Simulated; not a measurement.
# k/cubic_perovskite: the cell at several levels of theory, part 2 of 3

The system is k/cubic_perovskite (cubic perovskite A host), a generated structure that needn't be the ground state.

Plane waves. The steps go on from the part before.

### 3 r2SCAN: cell and atoms

Start: the result of step 2.

Contents of input.yaml:

```yaml
crystal:
  lattice:
    - [3.9096203354, 0.0, 0.0]
    - [0.0, 3.9096203354, 0.0]
    - [0.0, 0.0, 7.8158655087]
  atoms:
    - { symbol: Ca, position: [0.0, 0.0, 0.0] }
    - { symbol: Ti, position: [0.5, 0.5, 0.2466813796] }
    - { symbol: O, position: [0.0, 0.5, 0.2444737448] }
    - { symbol: O, position: [0.5, 0.0, 0.2444737448] }
    - { symbol: O, position: [0.5, 0.5, 0.0] }
    - { symbol: Sr, position: [0.0, 0.0, 0.5] }
    - { symbol: Ti, position: [0.5, 0.5, 0.7533186204] }
    - { symbol: O, position: [0.0, 0.5, 0.7555262552] }
    - { symbol: O, position: [0.5, 0.0, 0.7555262552] }
    - { symbol: O, position: [0.5, 0.5, 0.5] }
kpoints:
  mp_grid: { grid: [6, 6, 4] }
hamiltonian:
  xc: r2scan
scf:
  occupations: { method: fermi_dirac, width: 0.02 }
relax:
  f_tol: 0.005
  cell: {}
```

Launch:

```sh
dft run input.yaml --threads 2 --pin off --max-ram 29491MiB --backend cpu --events-out ev --progress --plain --runs-dir out
```

The log of the run:

```text
Engine: dft, x86_64-unknown-linux-gnu
Pseudopotentials: kind: paw
Pseudopotential: Ca, paw, valence charge 10, recommended cutoff 500 eV (meta_gga), Ca.paw
Pseudopotential: Ti, paw, valence charge 12, recommended cutoff 500 eV (meta_gga), Ti.paw
Pseudopotential: O, paw, valence charge 6, recommended cutoff 500 eV (meta_gga), O.paw
Pseudopotential: Sr, paw, valence charge 10, recommended cutoff 500 eV (meta_gga), Sr.paw
Functional definition: r2SCAN
  parameter k0 = 0.174
  parameter k1 = 0.065
  parameter a1 = 4.9479
  exchange = r2scan_x(k0 = k0, k1 = k1, a1 = a1)
  correlation = r2scan_c
Crystal: 10 atoms, lattice volume = 119.467 Å³
Basis set: ecut = 500 eV, 3013 PW (Γ), exchange–correlation on 120×120×240 points (64 copies of the dense FFT grid, shifted against one another)
Bands: 50, of which v1, the nominal top of the filled ones, is band 40 counted from 1 (39 counted from 0)
Symmetry: 16 space group operations
Space group: P4/mmm (ITA 123), of the structure as read, at distance tolerance 4.9e-5 Å
k-points: 30 of 144
Non-local potential: Ca, projectors of the file, l = 0: 3, l = 1: 2, l = 2: 2
Non-local potential: Ti, projectors of the file, l = 0: 3, l = 1: 2, l = 2: 3, l = 3: 1
Non-local potential: O, projectors of the file, l = 0: 2, l = 1: 2, l = 2: 1
Non-local potential: Sr, projectors of the file, l = 0: 3, l = 1: 2, l = 2: 2
PAW form: soft (Blöchl's): semilocal exchange-correlation on the pseudo side does not see the compensation charge
PAW frozen core: Ca, regenerated for the run's functional (the file was generated under x = pbe(κ = 0.804, μ = 0.2195149727645171), c = pbe(β = 0.06672455060314922))
PAW frozen core: Ti, regenerated for the run's functional (the file was generated under x = pbe(κ = 0.804, μ = 0.2195149727645171), c = pbe(β = 0.06672455060314922))
PAW frozen core: O, regenerated for the run's functional (the file was generated under x = pbe(κ = 0.804, μ = 0.2195149727645171), c = pbe(β = 0.06672455060314922))
PAW frozen core: Sr, regenerated for the run's functional (the file was generated under x = pbe(κ = 0.804, μ = 0.2195149727645171), c = pbe(β = 0.06672455060314922))
PAW one-centre angular grid: Ca, 302 points (default); XC on 160 Gauss nodes
PAW one-centre angular grid: Ti, 590 points (default); XC on 160 Gauss nodes
PAW one-centre angular grid: O, 302 points (default); XC on 160 Gauss nodes
PAW one-centre angular grid: Sr, 302 points (default); XC on 160 Gauss nodes
Initial density: superposition of atomic densities (neutral atoms: chi_scale 0, normalization atom), corrected by the library's trained network
Initial wavefunctions: pseudopotential atomic-orbital guess
Functional: x = r2scan, c = r2scan; τ floored in thin density (d = 2e-4 eV/Å³)
SCF iter   1: F=—  HF=-13815.411837 eV  |F-HF|=—  |Δ(HF+E_count)|=         —  Δρ=1.99e-2  dr2=5.76e-1  dr2_τ=4.81e-1  ethr=1.77e-3  ⟨swp⟩=10.3  Hψ=7291  notcnv=0  defer=4
preconditioner: auto → Resta (q_TF=auto, 2.552 Å⁻¹)  ε∞=4.7  [insulator: Δε(μ)=2.719 eV  Ē_g=13.742 eV  σ=0.020 eV  W_gap=1.00  n_scr=38 (ndim 8)  ℏωp=26.3 eV  f_vac=0.001  D(μ)=0.00/eV (n_scr^D=0)  ε∞_Penn≈4.7]
SCF iter   2: F=—  HF=-13815.605510 eV  |F-HF|=—  |Δ(HF+E_count)|=   1.94e-1  Δρ=8.98e-3  dr2=4.47e-2  dr2_τ=2.65e-2  ethr=7.19e-4  ⟨swp⟩=3.2  Hψ=3182  notcnv=0  defer=114
SCF iter   3: F=—  HF=-13815.600882 eV  |F-HF|=—  |Δ(HF+E_count)|=   4.63e-3  Δρ=3.46e-3  dr2=8.48e-3  dr2_τ=7.05e-4  ethr=5.59e-5  ⟨swp⟩=2.8  Hψ=2382  notcnv=0  defer=84
automatic band count: iteration 3 solves 49 bands in place of 50: the levels show a gap, and the empty bands left out lie too high to hold charge; the band table lists the bands solved (type scf.n_extra_bands for more)
SCF iter   4: F=—  HF=-13815.600140 eV  |F-HF|=—  |Δ(HF+E_count)|=   7.42e-4  Δρ=1.23e-3  dr2=1.01e-3  dr2_τ=2.06e-4  ethr=1.06e-5  ⟨swp⟩=2.0  Hψ=2472  notcnv=0  defer=84
SCF iter   5: F=—  HF=-13815.600018 eV  |F-HF|=—  |Δ(HF+E_count)|=   1.22e-4  Δρ=2.53e-4  dr2=5.39e-5  dr2_τ=5.87e-6  ethr=1.27e-6  ⟨swp⟩=2.0  Hψ=1958  notcnv=0  defer=84
SCF iter   6: F=—  HF=-13815.600040 eV  |F-HF|=—  |Δ(HF+E_count)|=   2.15e-5  Δρ=1.47e-4  dr2=2.40e-5  dr2_τ=2.90e-6  ethr=6.73e-8  ⟨swp⟩=2.0  Hψ=2269  notcnv=0  defer=84
SCF iter   7: F=—  HF=-13815.600036 eV  |F-HF|=—  |Δ(HF+E_count)|=   3.85e-6  Δρ=3.82e-5  dr2=1.70e-6  dr2_τ=1.66e-7  ethr=3.00e-8  ⟨swp⟩=2.0  Hψ=2135  notcnv=0  defer=84
SCF iter   8: F=—  HF=-13815.600036 eV  |F-HF|=—  |Δ(HF+E_count)|=   1.32e-7  Δρ=1.70e-5  dr2=3.78e-7  dr2_τ=2.18e-8  ethr=2.13e-9  ⟨swp⟩=2.0  Hψ=2288  notcnv=0  defer=84
SCF iter   9: F=-13815.600036 eV  HF=-13815.600036 eV  |F-HF|=4.67e-9  |Δ(HF+E_count)|=   4.81e-8  Δρ=2.44e-6  dr2=7.07e-9  dr2_τ=1.79e-10  ethr=1.25e-10  ⟨swp⟩=4.0  Hψ=4711  notcnv=0
SCF 1 converged in 9 iterations: F = -13815.600036 eV  dr2 = 7.07e-9
relax step   1: F+E_penalty+E_count = -13815.60003597 eV  Δ(F+E_penalty+E_count) = +0.000e0 eV  max|allowed force component| = 2.804e-2 eV/Å  Δτ_max = 0.0000 Å  P = -4.143 GPa  Ω = 119.467 Å³  (9 SCF iters, dr2 threshold 1.00e-7 eV, accepted)
Crystal: 10 atoms, lattice volume = 116.978 Å³
Basis set: ecut = 500 eV, 2965 PW (Γ), exchange–correlation on 120×120×240 points (64 copies of the dense FFT grid, shifted against one another)
Initial density: handed on by an earlier stage of this run
Initial wavefunctions: those handed on with the density
iter 1 solved again at ethr=5.98e-6 eV; its pass at ethr=3.10e-3 eV (dr2=4.78e-3 eV) is discarded
SCF iter   1: F=—  HF=-13815.610133 eV  |F-HF|=—  |Δ(HF+E_count)|=         —  Δρ=2.37e-3  dr2=4.98e-3  dr2_τ=2.99e-2  ethr=5.98e-6  ⟨swp⟩=2.9  Hψ=8343  notcnv=0
automatic band count: iteration 1 solves 49 bands in place of 50: the levels show a gap, and the empty bands left out lie too high to hold charge; the band table lists the bands solved (type scf.n_extra_bands for more)
preconditioner: auto → Resta (q_TF=auto, 2.561 Å⁻¹)  ε∞=5.0  [insulator: Δε(μ)=2.303 eV  Ē_g=13.305 eV  σ=0.020 eV  W_gap=1.00  n_scr=38 (ndim 8)  ℏωp=26.6 eV  f_vac=0.000  D(μ)=0.00/eV (n_scr^D=0)  ε∞_Penn≈5.0]
SCF iter   2: F=—  HF=-13815.636275 eV  |F-HF|=—  |Δ(HF+E_count)|=   2.61e-2  Δρ=8.67e-4  dr2=5.84e-4  dr2_τ=1.54e-4  ethr=5.98e-6  ⟨swp⟩=2.2  Hψ=2943  notcnv=0
SCF iter   3: F=—  HF=-13815.636347 eV  |F-HF|=—  |Δ(HF+E_count)|=   7.27e-5  Δρ=4.30e-4  dr2=1.51e-4  dr2_τ=1.46e-5  ethr=7.30e-7  ⟨swp⟩=2.2  Hψ=2247  notcnv=0
SCF iter   4: F=—  HF=-13815.636366 eV  |F-HF|=—  |Δ(HF+E_count)|=   1.89e-5  Δρ=1.37e-4  dr2=1.71e-5  dr2_τ=2.35e-6  ethr=1.89e-7  ⟨swp⟩=2.0  Hψ=2378  notcnv=0
SCF iter   5: F=—  HF=-13815.636369 eV  |F-HF|=—  |Δ(HF+E_count)|=   2.45e-6  Δρ=4.52e-5  dr2=1.93e-6  dr2_τ=2.47e-7  ethr=2.14e-8  ⟨swp⟩=2.3  Hψ=2257  notcnv=0
SCF iter   6: F=-13815.636369 eV  HF=-13815.636369 eV  |F-HF|=3.49e-7  |Δ(HF+E_count)|=   2.56e-7  Δρ=2.26e-5  dr2=5.00e-7  dr2_τ=7.49e-8  ethr=1.25e-9  ⟨swp⟩=5.0  Hψ=5042  notcnv=0
SCF 2 converged in 6 iterations: F = -13815.636369 eV  dr2 = 5.00e-7
relax step   2: F+E_penalty+E_count = -13815.63636858 eV  Δ(F+E_penalty+E_count) = -3.633e-2 eV  max|allowed force component| = 9.806e-3 eV/Å  Δτ_max = 0.0010 Å  P = -0.319 GPa  Ω = 116.978 Å³  energy of the carried Pulay correction = +1.164e-3 eV  (6 SCF iters, dr2 threshold 1.00e-6 eV, accepted)
Crystal: 10 atoms, lattice volume = 116.775 Å³
Basis set: ecut = 500 eV, 2957 PW (Γ), exchange–correlation on 120×120×240 points (64 copies of the dense FFT grid, shifted against one another)
iter 1 solved again at ethr=6.31e-8 eV; its pass at ethr=3.10e-3 eV (dr2=5.05e-5 eV) is discarded
SCF iter   1: F=—  HF=-13815.636503 eV  |F-HF|=—  |Δ(HF+E_count)|=         —  Δρ=2.29e-4  dr2=4.31e-5  dr2_τ=6.29e-4  ethr=6.31e-8  ⟨swp⟩=2.1  Hψ=6787  notcnv=0
automatic band count: iteration 1 solves 49 bands in place of 50: the levels show a gap, and the empty bands left out lie too high to hold charge; the band table lists the bands solved (type scf.n_extra_bands for more)
preconditioner: auto → Resta (q_TF=auto, 2.562 Å⁻¹)  ε∞=5.0  [insulator: Δε(μ)=2.293 eV  Ē_g=13.300 eV  σ=0.020 eV  W_gap=1.00  n_scr=38 (ndim 8)  ℏωp=26.6 eV  f_vac=0.000  D(μ)=0.00/eV (n_scr^D=0)  ε∞_Penn≈5.0]
SCF iter   2: F=—  HF=-13815.636696 eV  |F-HF|=—  |Δ(HF+E_count)|=   1.93e-4  Δρ=8.91e-5  dr2=6.15e-6  dr2_τ=1.35e-6  ethr=5.38e-8  ⟨swp⟩=2.0  Hψ=2636  notcnv=0
SCF iter   3: F=—  HF=-13815.636696 eV  |F-HF|=—  |Δ(HF+E_count)|=   6.82e-7  Δρ=4.35e-5  dr2=1.62e-6  dr2_τ=1.64e-7  ethr=7.69e-9  ⟨swp⟩=2.9  Hψ=2622  notcnv=0
SCF iter   4: F=-13815.636697 eV  HF=-13815.636697 eV  |F-HF|=4.84e-8  |Δ(HF+E_count)|=   3.31e-7  Δρ=1.46e-5  dr2=2.02e-7  dr2_τ=2.76e-8  ethr=3.36e-10  ⟨swp⟩=3.1  Hψ=6143  notcnv=0
SCF 3 converged in 4 iterations: F = -13815.636697 eV  dr2 = 2.02e-7
relax step   3: F+E_penalty+E_count = -13815.63669671 eV  Δ(F+E_penalty+E_count) = -3.281e-4 eV  max|allowed force component| = 1.402e-2 eV/Å  Δτ_max = 0.0016 Å  P = +0.011 GPa  Ω = 116.775 Å³  energy of the carried Pulay correction = +1.260e-3 eV  (4 SCF iters, dr2 threshold 2.69e-7 eV, accepted)
Crystal: 10 atoms, lattice volume = 116.780 Å³
iter 1 solved again at ethr=1.01e-9 eV; its pass at ethr=3.10e-3 eV (dr2=8.09e-7 eV) is discarded
SCF iter   1: F=—  HF=-13815.636696 eV  |F-HF|=—  |Δ(HF+E_count)|=         —  Δρ=3.63e-5  dr2=8.06e-7  dr2_τ=1.10e-5  ethr=1.01e-9  ⟨swp⟩=2.2  Hψ=5979  notcnv=0
automatic band count: iteration 1 solves 49 bands in place of 50: the levels show a gap, and the empty bands left out lie too high to hold charge; the band table lists the bands solved (type scf.n_extra_bands for more)
preconditioner: auto → Resta (q_TF=auto, 2.562 Å⁻¹)  ε∞=5.0  [insulator: Δε(μ)=2.291 eV  Ē_g=13.298 eV  σ=0.020 eV  W_gap=1.00  n_scr=38 (ndim 8)  ℏωp=26.6 eV  f_vac=0.000  D(μ)=0.00/eV (n_scr^D=0)  ε∞_Penn≈5.0]
SCF iter   2: F=—  HF=-13815.636700 eV  |F-HF|=—  |Δ(HF+E_count)|=   3.72e-6  Δρ=1.92e-5  dr2=2.45e-7  dr2_τ=2.96e-8  ethr=1.01e-9  ⟨swp⟩=2.0  Hψ=2648  notcnv=0
SCF iter   3: F=—  HF=-13815.636700 eV  |F-HF|=—  |Δ(HF+E_count)|=   6.37e-8  Δρ=9.59e-6  dr2=8.29e-8  dr2_τ=1.03e-8  ethr=3.06e-10  ⟨swp⟩=2.4  Hψ=2277  notcnv=0
SCF iter   4: F=-13815.636700 eV  HF=-13815.636700 eV  |F-HF|=9.13e-10  |Δ(HF+E_count)|=   1.69e-8  Δρ=2.77e-6  dr2=6.48e-9  dr2_τ=1.22e-9  ethr=1.54e-11  ⟨swp⟩=3.3  Hψ=6017  notcnv=0
SCF 4 converged in 4 iterations: F = -13815.636700 eV  dr2 = 6.48e-9
relax step   4: F+E_penalty+E_count = -13815.63669987 eV  Δ(F+E_penalty+E_count) = -3.160e-6 eV  max|allowed force component| = 5.853e-3 eV/Å  Δτ_max = 0.0003 Å  P = +0.004 GPa  Ω = 116.780 Å³  energy of the carried Pulay correction = +1.257e-3 eV  (4 SCF iters, dr2 threshold 1.23e-8 eV, accepted)
Crystal: 10 atoms, lattice volume = 116.783 Å³
iter 1 solved again at ethr=5.83e-10 eV; its pass at ethr=3.10e-3 eV (dr2=4.66e-7 eV) is discarded
SCF iter   1: F=—  HF=-13815.636697 eV  |F-HF|=—  |Δ(HF+E_count)|=         —  Δρ=3.09e-5  dr2=4.63e-7  dr2_τ=1.56e-5  ethr=5.83e-10  ⟨swp⟩=2.0  Hψ=6083  notcnv=0
automatic band count: iteration 1 solves 49 bands in place of 50: the levels show a gap, and the empty bands left out lie too high to hold charge; the band table lists the bands solved (type scf.n_extra_bands for more)
SCF iter   2: F=—  HF=-13815.636700 eV  |F-HF|=—  |Δ(HF+E_count)|=   3.34e-6  Δρ=1.59e-5  dr2=1.58e-7  dr2_τ=1.53e-8  ethr=5.79e-10  ⟨swp⟩=2.0  Hψ=2670  notcnv=0
SCF iter   3: F=—  HF=-13815.636700 eV  |F-HF|=—  |Δ(HF+E_count)|=   3.40e-8  Δρ=4.79e-6  dr2=1.61e-8  dr2_τ=3.39e-9  ethr=1.97e-10  ⟨swp⟩=2.6  Hψ=2267  notcnv=0
SCF iter   4: F=—  HF=-13815.636700 eV  |F-HF|=—  |Δ(HF+E_count)|=   8.66e-9  Δρ=1.87e-6  dr2=2.24e-9  dr2_τ=3.90e-10  ethr=2.01e-11  ⟨swp⟩=2.0  Hψ=2264  notcnv=0
SCF iter   5: F=-13815.636700 eV  HF=-13815.636700 eV  |F-HF|=1.78e-10  |Δ(HF+E_count)|=  5.51e-10  Δρ=9.13e-7  dr2=5.10e-10  dr2_τ=7.18e-11  ethr=2.68e-12  ⟨swp⟩=4.0  Hψ=4693  notcnv=0
SCF 5 converged in 5 iterations: F = -13815.636700 eV  dr2 = 5.10e-10
relax step   5: F+E_penalty+E_count = -13815.63670013 eV  Δ(F+E_penalty+E_count) = -2.681e-7 eV  max|allowed force component| = 8.693e-5 eV/Å  Δτ_max = 0.0002 Å  P = -0.000 GPa  Ω = 116.783 Å³  energy of the carried Pulay correction = +1.256e-3 eV  (5 SCF iters, dr2 threshold 2.14e-9 eV, accepted)
Initial wavefunctions: pseudopotential atomic-orbital guess (no wavefunctions were taken with the density)
iter 1 solved again at ethr=5.03e-7 eV; its pass at ethr=3.10e-3 eV (dr2=4.03e-4 eV) is discarded
SCF iter   1: F=—  HF=-13815.635353 eV  |F-HF|=—  |Δ(HF+E_count)|=         —  Δρ=6.84e-5  dr2=5.14e-7  dr2_τ=2.76e-6  ethr=5.03e-7  ⟨swp⟩=4.2  Hψ=11466  notcnv=0
eigensolver tolerance schedule: the retry pair's looser diagonalisation over-reported the residual by 783.08 of it (diagonalisation noise at 0.15 of the residual, at the tolerance the schedule requests for it); recorded, not acted on — ethr = c·dr2/N_el stays at c = 1.0e-1
preconditioner: auto → Resta (q_TF=auto, 2.562 Å⁻¹)  ε∞=4.9  [insulator: Δε(μ)=2.291 eV  Ē_g=13.521 eV  σ=0.020 eV  W_gap=1.00  n_scr=38 (ndim 8)  ℏωp=26.6 eV  f_vac=0.000  D(μ)=0.00/eV (n_scr^D=0)  ε∞_Penn≈4.9]
SCF iter   2: F=—  HF=-13815.635356 eV  |F-HF|=—  |Δ(HF+E_count)|=   2.81e-6  Δρ=3.58e-5  dr2=1.39e-7  dr2_τ=1.87e-7  ethr=6.42e-10  ⟨swp⟩=3.0  Hψ=2970  notcnv=0
SCF iter   3: F=—  HF=-13815.635356 eV  |F-HF|=—  |Δ(HF+E_count)|=   2.97e-7  Δρ=4.26e-6  dr2=1.61e-8  dr2_τ=3.01e-9  ethr=1.74e-10  ⟨swp⟩=2.0  Hψ=2310  notcnv=0
SCF iter   4: F=—  HF=-13815.635356 eV  |F-HF|=—  |Δ(HF+E_count)|=   2.11e-9  Δρ=1.01e-6  dr2=5.30e-10  dr2_τ=1.97e-10  ethr=2.01e-11  ⟨swp⟩=2.0  Hψ=2257  notcnv=0
SCF iter   5: F=-13815.635356 eV  HF=-13815.635356 eV  |F-HF|=0.00e0  |Δ(HF+E_count)|=  2.87e-10  Δρ=2.31e-7  dr2=3.21e-11  dr2_τ=1.24e-11  ethr=1.00e-12  ⟨swp⟩=5.0  Hψ=5766  notcnv=0
SCF 6 converged in 5 iterations: F = -13815.635356 eV  dr2 = 3.21e-11
relax step   6: F+E_penalty+E_count = -13815.63535581 eV  Δ(F+E_penalty+E_count) = +1.344e-3 eV  max|allowed force component| = 1.683e-4 eV/Å  Δτ_max = 0.0000 Å  P = +0.008 GPa  Ω = 116.783 Å³  stress off target by 8.31e-3 GPa  SCF on the basis re-selected at this cell (its energy is not comparable with the rows above)  (5 SCF iters)
basis re-selected at this cell: Δ(F+E_penalty+E_count) = +1.344e-3 eV, ΔP = +0.008 GPa vs the last step (what re-selecting the basis moved, of the pressure what is left beyond the Pulay correction that the steps carried, after the strain that the cell walked since its last selection, with what the two solves' SCF thresholds leave and, on support functions, any second-order correction that the steps lacked; it is no measure of the basis error at this ecutwfc). This SCF's stress stands 8.31e-3 GPa from its target on what of the cell is left free (relax.cell.stress_tol is 5.00e-2 GPa) and its largest allowed force component is 1.68e-4 eV/Å (relax.f_tol is 5.00e-3 eV/Å): within both
SCF converged after 5 iterations
Free energy (F): -13815.635356 eV
Harris-Foulkes:  -13815.635356 eV  (|F-HF|=0.00e0)
Internal energy: -13815.635356 eV  (E = F + TS)
E sigma→0 (E₀):  -13815.635356 eV
Fermi energy:    10.543281 eV
--- Per-component energies (eV) ---
  E_band       = -555.946335
  E_kinetic    = 2135.102722
  E_local      = -4837.257418  (includes V_loc(G=0)·N_el)
  E_nonlocal   = 550.121562
  E_hartree    = 1737.419264
  E_xc         = -935.842298
  E_vxc        = -1284.407916  (∫ρ·V_xc dr)
  E_paw        = -6646.918152  (= ΣΔE_a)
  E_vpaw       = -675.046042  (= ΣTr[D̂ρ^β])
  E_aug_tail   = 0.006578  (compensation charges beyond the density's cutoff)
  E_vtau       = 80.695865  (kinetic-family band-sum trace: ∫τ·v_τ [+ j·A + Jᵃ·Aᵃ] dr)
  E_ewald      = -5817.202352
  E_core_change = -1.065262  (= ΣΔE_core)
  E_smearing   = -0.000000  (= −TS)
  E_closure    = -0.000000  (closes the sum)
  Σ components = -13815.635356   (vs F -13815.635356, Δ=0.00e0)
--- Forces (eV/Å), atoms counted from 1 ---
  atom   1  Ca     0.00000000     0.00000000     0.00000000
  atom   2  Ti     0.00000000     0.00000000     0.00016827
  atom   3  O      0.00000000     0.00000000    -0.00003097
  atom   4  O      0.00000000     0.00000000    -0.00003097
  atom   5  O      0.00000000    -0.00000000     0.00000000
  atom   6  Sr     0.00000000     0.00000000     0.00000000
  atom   7  Ti     0.00000000     0.00000000    -0.00016827
  atom   8  O      0.00000000     0.00000000     0.00003097
  atom   9  O      0.00000000     0.00000000     0.00003097
  atom  10  O      0.00000000     0.00000000     0.00000000
  max |Σ_I F_I| component: 8.67e-19 eV/Å
--- Stress (GPa, compression-positive) ---
        0.008312       0.000000       0.000000
        0.000000       0.008312       0.000000
        0.000000       0.000000       0.007790
  P = ⅓ Tr σ = 0.0081 GPa (0.081 kbar)
--- Relaxed structure (5 steps of the walk, 5 accepted, 1 SCFs on fresh bases) ---
  F+E_penalty+E_count = -13815.63535581 eV   max|allowed force component| = 1.683e-4 eV/Å   (the final SCF, on the basis selected at the relaxed cell)
  cell:  # Å, volume = 116.7826 Å³
    - [3.8802579613550643, 0.0, 0.0]
    - [0.0, 3.8802579613550643, 0.0]
    - [0.0, 0.0, 7.756340553288611]
  atoms:
    - { symbol: Ca, position: [7.161737849822002e-34, -9.787466959046173e-36, -3.1211577084802414e-21] }
    - { symbol: Ti, position: [0.5, 0.5, 0.24667883187133713] }
    - { symbol: O, position: [-4.649399337764411e-34, 0.5, 0.24436212794272477] }
    - { symbol: O, position: [0.5, -5.888340366875046e-35, 0.24436212794272477] }
    - { symbol: O, position: [0.5, 0.5, -3.1211577084802414e-21] }
    - { symbol: Sr, position: [1.3325233746612452e-33, 1.8732990769269086e-34, 0.49999999999999994] }
    - { symbol: Ti, position: [0.5, 0.5, 0.7533211681286627] }
    - { symbol: O, position: [-4.647505134804823e-34, 0.5, 0.7556378720572755] }
    - { symbol: O, position: [0.5, -1.0833713427082146e-34, 0.7556378720572755] }
    - { symbol: O, position: [0.5, 0.5, 0.49999999999999994] }
```

Wall time 38 s (2 threads of AMD EPYC 7R13 (Zen 3), shared host); peak memory 0.89 GiB.

The path of the relaxation:

| step | energy change (meV/atom) | largest force (eV/Å) | pressure (GPa) | volume (Å³/atom) |
| --- | --- | --- | --- | --- |
| 1 | 0.0 | 0.0280 | -4.14 | 11.947 |
| 2 | -3.6 | 0.0098 | -0.32 | 11.698 |
| 3 | -3.7 | 0.0140 | 0.01 | 11.677 |
| 4 | -3.7 | 0.0059 | 0.00 | 11.678 |
| 5 | -3.7 | 0.0001 | 0.00 | 11.678 |
| 6 | -3.5 | 0.0002 | 0.01 | 11.678 |

Step 6 solves the same cell on a plane-wave basis chosen anew, so the energy can jump there without a move.

The table lists every geometry solved, with passes on a fresh basis, whose energies don't compare exactly with the rows above.

```
                       before   after   change
                a (Å)   3.910   3.880  -0.75 %
                c (Å)   7.816   7.756  -0.76 %
     volume (Å³/atom)  11.947  11.678  -2.25 %
shortest distance (Å)   1.928   1.913  -0.76 %
          space group  P4/mmm  P4/mmm     same
```

(Part 2 of 3 ends here.)
